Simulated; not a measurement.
# GdAgSe2: the cost of one run

Method: DFT PBE+U (U_eff = 6 eV on Gd 4f), scalar-relativistic, plane waves, PAW.

1 further run of the same task is left out (it didn't finish).

### Step 1. The structure to begin with

The structure is trigonal, space group P-3m1 (No. 164). Conventional cell: a = 4.117 Å, b = 4.117 Å, c = 6.728 Å, α = 90.00°, β = 90.00°, γ = 120.00°. Around Ag (site symmetry -3m) lie 6 Se at 2.92 Å. Gd (site symmetry -3m) has 6 Se at 2.91 Å in its first shell of neighbours. Around Se (site symmetry 3m) lie 3 Gd at 2.91 Å and 3 Ag at 2.92 Å.

As a file:

```
Ag Gd Se
1.0
     4.11690    0.00000    0.00000
    -2.05845    3.56534    0.00000
     0.00000    0.00000    6.72796
Ag Gd Se
1 1 2
Direct
  0.00000 0.00000 0.50000
  0.00000 0.00000 0.00000
  0.33333 0.66667 0.24908
  0.66667 0.33333 0.75092
```

The moments start at Gd 7.00 μB.

### Step 2. At the starting volume (PBE+U, 6×6×4 mesh)

input.yaml reads:

```yaml
crystal:
  lattice:
    - [4.11690067, 0.0, 0.0]
    - [-2.05845034, 3.56534057, 0.0]
    - [0.0, 0.0, 6.72796251]
  atoms:
    - { symbol: Ag, position: [0.0, 0.0, 0.5] }
    - { symbol: Gd, position: [0.0, 0.0, 0.0], spin: 7.0 }
    - { symbol: Se, position: [0.3333333333, 0.6666666667, 0.2490769] }
    - { symbol: Se, position: [0.6666666667, 0.3333333333, 0.7509231] }
basis:
  ecutwfc: 420
kpoints:
  mp_grid: { grid: [6, 6, 4] }
hamiltonian:
  xc: pbe
  hubbard: { sites: [{ species: Gd, l: f, u_eff: 6.0 }] }
scf:
  occupations: { method: gaussian, width: 0.1 }
  lower_state_search: "off"
output:
  forces: true
  stress: true
  eigenvalues: true
  populations: true
  hubbard: { sites: [{ species: Gd, l: f }] }
magnetization:
  spin_polarized: true
```

The run is started by

```console
$ dft run input.yaml --threads 8 --pin off --max-ram 14336MiB --backend cpu --events-out ev --progress --plain --runs-dir out
```

Q: Estimate wall time and peak memory on 8 threads of Arm Neoverse V2, shared host.

About 4 s, with a peak of 0.78 GiB.
